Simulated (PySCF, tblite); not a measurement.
# AlF₃: changes of charge, electronic excitations, EPR parameters, part 4 of 4

tblite 0.8.0 and PySCF 2.14.0. Atoms count from 0. The steps go on from the part before.

## (32) Single point (AlF₃+ (doublet)): M06-L/def2-SVP

Geometry: PBE0-D3(BJ)/ma-def2-SVP, that of another charge or spin state.

What the job is given:

```
{"job": {"kind": "sp", "xc": "M06-L", "basis": "def2-SVP", "grid": 0}, "charge": 1, "multiplicity": 2}
F     -0.823092    -1.426357    -0.011395
Al     0.005450     0.002373    -0.011332
F      1.657090     0.000314    -0.011785
F     -0.819492     1.433216    -0.010820
```

The log of the run:

```text
final grid: 4888 points
cycle   1  E = -541.3150337716  dE =  4.078e-02  |g| = 4.899e-01  |ddm| = 4.795e-01
cycle   2  E = -541.0402575759  dE =  2.748e-01  |g| = 9.749e-01  |ddm| = 9.861e-01
cycle   3  E = -541.2053193480  dE = -1.651e-01  |g| = 5.875e-01  |ddm| = 1.034e+00
cycle   4  E = -541.3556445948  dE = -1.503e-01  |g| = 2.762e-01  |ddm| = 8.086e-01
cycle   5  E = -541.3335682236  dE =  2.208e-02  |g| = 3.446e-01  |ddm| = 3.896e-01
cycle   6  E = -541.3949664266  dE = -6.140e-02  |g| = 5.189e-02  |ddm| = 3.674e-01
cycle   7  E = -541.3951968852  dE = -2.305e-04  |g| = 4.529e-02  |ddm| = 4.085e-02
cycle   8  E = -541.3959990882  dE = -8.022e-04  |g| = 2.239e-02  |ddm| = 3.054e-02
cycle   9  E = -541.3962268070  dE = -2.277e-04  |g| = 7.668e-03  |ddm| = 1.617e-02
cycle  10  E = -541.3962578193  dE = -3.101e-05  |g| = 5.618e-04  |ddm| = 8.581e-03
cycle  11  E = -541.3962574640  dE =  3.552e-07  |g| = 1.007e-03  |ddm| = 9.355e-04
cycle  12  E = -541.3962579621  dE = -4.981e-07  |g| = 2.069e-04  |ddm| = 9.169e-04
cycle  13  E = -541.3962579790  dE = -1.685e-08  |g| = 9.754e-05  |ddm| = 1.163e-04
cycle  14  E = -541.3962579805  dE = -1.519e-09  |g| = 8.277e-05  |ddm| = 1.532e-04
converged SCF energy = -541.3962579805
```

Wall time 1.1 s (1 thread of Arm Neoverse V2, shared host); peak memory 0.4 GiB.

A normal end doesn't make this result sound: grid level 0 is too coarse.

## (33) Single point (AlF₃): M06-L/def2-SVP

Geometry: PBE0-D3(BJ)/ma-def2-SVP, that of another charge or spin state.

What the job is given:

```
{"job": {"kind": "sp", "xc": "M06-L", "basis": "def2-SVP", "grid": 0}, "charge": 0, "multiplicity": 1}
F     -1.012490    -1.588103    -0.006517
Al    -0.135867    -0.237261    -0.019960
F      1.483598     0.358189    -0.021511
F     -0.247892     1.486854    -0.043005
```

The log of the run:

```text
final grid: 4888 points
cycle   1  E = -541.6016707261  dE =  2.608e-01  |g| = 1.098e+00  |ddm| = 2.142e+00
cycle   2  E = -540.8580837467  dE =  7.436e-01  |g| = 2.324e+00  |ddm| = 2.448e+00
cycle   3  E = -541.8127620740  dE = -9.547e-01  |g| = 2.244e-01  |ddm| = 1.755e+00
cycle   4  E = -541.8209469225  dE = -8.185e-03  |g| = 1.255e-01  |ddm| = 2.311e-01
cycle   5  E = -541.8236000713  dE = -2.653e-03  |g| = 2.615e-02  |ddm| = 8.644e-02
cycle   6  E = -541.8237409840  dE = -1.409e-04  |g| = 5.882e-03  |ddm| = 2.374e-02
cycle   7  E = -541.8237484442  dE = -7.460e-06  |g| = 3.231e-03  |ddm| = 7.565e-03
cycle   8  E = -541.8237499983  dE = -1.554e-06  |g| = 1.394e-03  |ddm| = 2.911e-03
cycle   9  E = -541.8237503467  dE = -3.484e-07  |g| = 8.049e-05  |ddm| = 1.086e-03
cycle  10  E = -541.8237503483  dE = -1.571e-09  |g| = 1.231e-05  |ddm| = 8.888e-05
converged SCF energy = -541.8237503483
```

It took 0.68 s on 1 thread of Arm Neoverse V2, shared host; peak memory 0.4 GiB.

It converged, yet the result is unsound: grid level 0 is too coarse.

## (34) Single point (AlF3+ (doublet), [F][Al]([F])[F+]): M06-L/def2-SVP

Geometry: PBE0-D3(BJ)/ma-def2-SVP.

What the job is given:

```
{"job": {"kind": "sp", "xc": "M06-L", "basis": "def2-SVP", "grid": 0}, "charge": 1, "multiplicity": 2}
F     -1.012490    -1.588103    -0.006517
Al    -0.135867    -0.237261    -0.019960
F      1.483598     0.358189    -0.021511
F     -0.247892     1.486854    -0.043005
```

The log of the run:

```text
final grid: 4888 points
cycle   1  E = -540.5899625199  dE =  7.330e-01  |g| = 1.256e+00  |ddm| = 1.187e+00
cycle   2  E = -529.7386740999  dE =  1.085e+01  |g| = 4.331e+00  |ddm| = 4.117e+00
cycle   3  E = -541.1065688124  dE = -1.137e+01  |g| = 9.110e-01  |ddm| = 3.785e+00
cycle   4  E = -541.1367752678  dE = -3.021e-02  |g| = 8.069e-01  |ddm| = 8.719e-01
cycle   5  E = -541.3114174574  dE = -1.746e-01  |g| = 4.738e-01  |ddm| = 7.195e-01
cycle   6  E = -541.3901538590  dE = -7.874e-02  |g| = 1.964e-01  |ddm| = 3.479e-01
cycle   7  E = -541.4063204186  dE = -1.617e-02  |g| = 3.924e-02  |ddm| = 1.459e-01
cycle   8  E = -541.4069261239  dE = -6.057e-04  |g| = 1.365e-02  |ddm| = 2.622e-02
cycle   9  E = -541.4070077390  dE = -8.162e-05  |g| = 2.766e-03  |ddm| = 1.080e-02
cycle  10  E = -541.4070115377  dE = -3.799e-06  |g| = 4.519e-04  |ddm| = 2.944e-03
cycle  11  E = -541.4070116708  dE = -1.331e-07  |g| = 1.006e-04  |ddm| = 7.116e-04
cycle  12  E = -541.4070116829  dE = -1.211e-08  |g| = 4.082e-05  |ddm| = 2.645e-04
cycle  13  E = -541.4070116843  dE = -1.420e-09  |g| = 1.077e-05  |ddm| = 8.397e-05
converged SCF energy = -541.4070116843
```

Wall time 1 s (1 thread of Arm Neoverse V2, shared host); peak memory 0.4 GiB.

A normal end doesn't make this result sound: grid level 0 is too coarse.

## (35) Single point (AlF3− (doublet)): M06-L/def2-SVP

Geometry: PBE0-D3(BJ)/ma-def2-SVP, that of another charge or spin state.

What the job is given:

```
{"job": {"kind": "sp", "xc": "M06-L", "basis": "def2-SVP", "grid": 0}, "charge": -1, "multiplicity": 2}
F     -0.823092    -1.426357    -0.011395
Al     0.005450     0.002373    -0.011332
F      1.657090     0.000314    -0.011785
F     -0.819492     1.433216    -0.010820
```

The log of the run:

```text
final grid: 4888 points
cycle   1  E = -541.8515853407  dE = -9.611e-03  |g| = 1.151e-01  |ddm| = 6.310e-01
cycle   2  E = -541.8502022480  dE =  1.383e-03  |g| = 1.353e-01  |ddm| = 2.719e-01
cycle   3  E = -541.8554361935  dE = -5.234e-03  |g| = 2.756e-02  |ddm| = 1.157e-01
cycle   4  E = -541.8557339634  dE = -2.978e-04  |g| = 1.638e-03  |ddm| = 3.145e-02
cycle   5  E = -541.8557381808  dE = -4.217e-06  |g| = 6.945e-04  |ddm| = 4.412e-03
cycle   6  E = -541.8557383189  dE = -1.380e-07  |g| = 4.899e-04  |ddm| = 1.051e-03
cycle   7  E = -541.8557384078  dE = -8.894e-08  |g| = 4.028e-05  |ddm| = 5.969e-04
cycle   8  E = -541.8557384089  dE = -1.070e-09  |g| = 5.803e-06  |ddm| = 1.347e-04
converged SCF energy = -541.8557384089
```

It took 0.65 s on 1 thread of Arm Neoverse V2, shared host; peak memory 0.4 GiB.

It converged, yet the result is unsound: grid level 0 is too coarse.

## (36) Single point (AlF₃): M06-L/def2-SVP

Geometry: PBE0-D3(BJ)/ma-def2-SVP, that of another charge or spin state.

What the job is given:

```
{"job": {"kind": "sp", "xc": "M06-L", "basis": "def2-SVP", "grid": 0}, "charge": 0, "multiplicity": 1}
F     -0.800591    -1.396557    -0.174696
Al     0.004300     0.007079     0.432147
F      1.626749    -0.002301    -0.161415
F     -0.789943     1.410807    -0.187133
```

The log of the run:

```text
final grid: 4888 points
cycle   1  E = -541.6390481506  dE =  1.408e-01  |g| = 1.069e+00  |ddm| = 2.117e+00
cycle   2  E = -540.9729129393  dE =  6.661e-01  |g| = 2.230e+00  |ddm| = 2.335e+00
cycle   3  E = -541.8504971074  dE = -8.776e-01  |g| = 5.777e-02  |ddm| = 1.621e+00
cycle   4  E = -541.8525358202  dE = -2.039e-03  |g| = 3.523e-02  |ddm| = 1.466e-01
cycle   5  E = -541.8528471954  dE = -3.114e-04  |g| = 1.317e-02  |ddm| = 3.334e-02
cycle   6  E = -541.8528996808  dE = -5.249e-05  |g| = 9.380e-03  |ddm| = 2.034e-02
cycle   7  E = -541.8529180066  dE = -1.833e-05  |g| = 3.085e-03  |ddm| = 9.292e-03
cycle   8  E = -541.8529203891  dE = -2.383e-06  |g| = 1.507e-04  |ddm| = 3.946e-03
cycle   9  E = -541.8529203941  dE = -5.031e-09  |g| = 4.562e-05  |ddm| = 2.037e-04
converged SCF energy = -541.8529203941
```

Run time: 0.6 s. Hardware: 1 thread of Arm Neoverse V2, shared host; peak memory 0.4 GiB.

A normal end doesn't make this result sound: grid level 0 is too coarse.

## (37) Single point (AlF₃− (doublet), [F][Al-]([F])[F]): M06-L/def2-SVP

Geometry: PBE0-D3(BJ)/ma-def2-SVP.

What the job is given:

```
{"job": {"kind": "sp", "xc": "M06-L", "basis": "def2-SVP", "grid": 0}, "charge": -1, "multiplicity": 2}
F     -0.800591    -1.396557    -0.174696
Al     0.004300     0.007079     0.432147
F      1.626749    -0.002301    -0.161415
F     -0.789943     1.410807    -0.187133
```

The log of the run:

```text
final grid: 4888 points
cycle   1  E = -541.9100460364  dE = -1.816e-02  |g| = 9.383e-02  |ddm| = 6.439e-01
cycle   2  E = -541.9126841632  dE = -2.638e-03  |g| = 5.089e-02  |ddm| = 2.043e-01
cycle   3  E = -541.9135703199  dE = -8.862e-04  |g| = 1.036e-02  |ddm| = 6.533e-02
cycle   4  E = -541.9136054512  dE = -3.513e-05  |g| = 2.595e-03  |ddm| = 9.119e-03
cycle   5  E = -541.9136081746  dE = -2.723e-06  |g| = 5.097e-04  |ddm| = 2.657e-03
cycle   6  E = -541.9136084203  dE = -2.457e-07  |g| = 2.230e-04  |ddm| = 9.273e-04
cycle   7  E = -541.9136084523  dE = -3.199e-08  |g| = 4.263e-05  |ddm| = 3.013e-04
cycle   8  E = -541.9136084527  dE = -3.689e-10  |g| = 4.643e-05  |ddm| = 7.445e-05
converged SCF energy = -541.9136084527
```

Run time: 0.65 s. Hardware: 1 thread of Arm Neoverse V2, shared host; peak memory 0.4 GiB.

It converged, yet the result is unsound: grid level 0 is too coarse.

## (38) Changes of charge: M06-L/def2-SVP

This step combines the energies above: geometries from PBE0-D3(BJ)/ma-def2-SVP, zero-point and thermal terms from PBE0-D3(BJ)/ma-def2-SVP.

What the job is given:

```
{"job": {"kind": "rx", "dirs": [1, -1], "geom": {"xc": "PBE0", "basis": "ma-def2-SVP", "d3": "d3bj", "grid": 1}, "hess": 1, "level": {"xc": "M06-L", "basis": "def2-SVP", "grid": 0}}, "charge": 0, "multiplicity": 1}
F     -0.823092    -1.426357    -0.011395
Al     0.005450     0.002373    -0.011332
F      1.657090     0.000314    -0.011785
F     -0.819492     1.433216    -0.010820
```

Output (the driver's rows laid out field by field):

```text
ionisation and electron attachment, M06-L/def2-SVP // PBE0-D3(BJ)/ma-def2-SVP

row 1
  change                  oxidation
  charge                  1
  multiplicity            2
  vertical_ev             13.4696
  vertical_s2             0.758
  formula                 AlF3
  smiles                  [F][Al]([F])[F+]
  kept                    yes
  pieces                  1
  point_group             C2v
  adiabatic_electronic_ev 13.1769
  adiabatic_ev            13.1485
  free_energy_ev          13.095
  s2                      0.756
  bonds_moved             1 3 1.652 1.728; 1 2 1.652 1.725; 0 1 1.652 1.61
  spin_on                 3 F 0.517; 2 F 0.509
  charge_moved            3 F 0.363; 2 F 0.356; 1 Al 0.208
  vertical_back_ev        11.34
  relaxation_parent_ev    1.8369
  relaxation_ion_ev       0.2926
  reorganisation_ev       2.1295

row 2
  change                  reduction
  charge                  -1
  multiplicity            2
  vertical_ev             -0.9665
  vertical_s2             0.754
  formula                 AlF3
  smiles                  [F][Al-]([F])[F]
  kept                    yes
  pieces                  1
  point_group             C3v
  adiabatic_electronic_ev 0.6083
  adiabatic_ev            0.6406
  free_energy_ev          0.6803
  s2                      0.752
  bonds_moved             0 1 1.652 1.728; 1 3 1.652 1.728; 1 2 1.652 1.728
  spin_on                 1 Al 0.846
  charge_moved            1 Al -0.82
  vertical_back_ev        1.6514
  relaxation_parent_ev    1.0432
  relaxation_ion_ev       1.5747
  reorganisation_ev       2.6179
```

Wall time 5.5 s (1 thread of Arm Neoverse V2, shared host); peak memory 0.4 GiB.

**Diagnosis.** The input is at fault (the grid is far too coarse), so its values are no properties of the molecule.

## (39) What came out

The summary covers parts 1 to 4.

| quantity | value |
| --- | --- |
| strongest single infrared mode (GFN2-xTB) | 894 cm⁻¹, 154 km/mol |
| zero-point energy (GFN2-xTB) | 4.4 kcal/mol |
| point group | D3h |
| rotational constants (main isotopes) | 6.51, 6.50, 3.25 GHz |
| ionisation energy (wB97X-D3(BJ)/ma-def2-TZVP) | vertical 14.93 eV, adiabatic 14.28 eV |
| electron affinity (wB97X-D3(BJ)/ma-def2-TZVP) | vertical 0.13 eV, adiabatic 1.01 eV |
| lowest singlet (B3LYP/def2-SVPD) | 8.07 eV (154 nm), f = 0.000 |
| brightest single state of those computed | state 6, 9.24 eV, f = 0.144 |
| runs | 0 failed, 8 ended on unsound input |

**Reading.** No mode is imaginary among the 6: a minimum at this level. Unscaled tight-binding wavenumbers are off by several per cent, some by more. Its intensities can rank the bands wrongly. Over 4 steps the energy fell by 0.025 eV; of the close pairs, Al1–F3 changed most, 1.631 to 1.652 Å (PBE0/ma-def2-SVP). At wB97X-D3(BJ)/ma-def2-TZVP, relaxation with the zero-point term after oxidation moves the energy taken up from 14.93 eV (vertical) to 14.28 eV (adiabatic, with zero-point energy). At wB97X-D3(BJ)/ma-def2-TZVP, relaxation with the zero-point term after reduction moves the energy given off from 0.13 eV (vertical) to 1.01 eV (adiabatic, with zero-point energy). The first singlet state (HOMO→LUMO 0.99) lies at 8.07 eV and is dark; of the 6 states computed, the strongest absorption comes from state 6 at 9.24 eV (the last computed, so partners may be missing).

The anion's highest level is positive in at least one run, so there the basis alone may hold the extra electron.
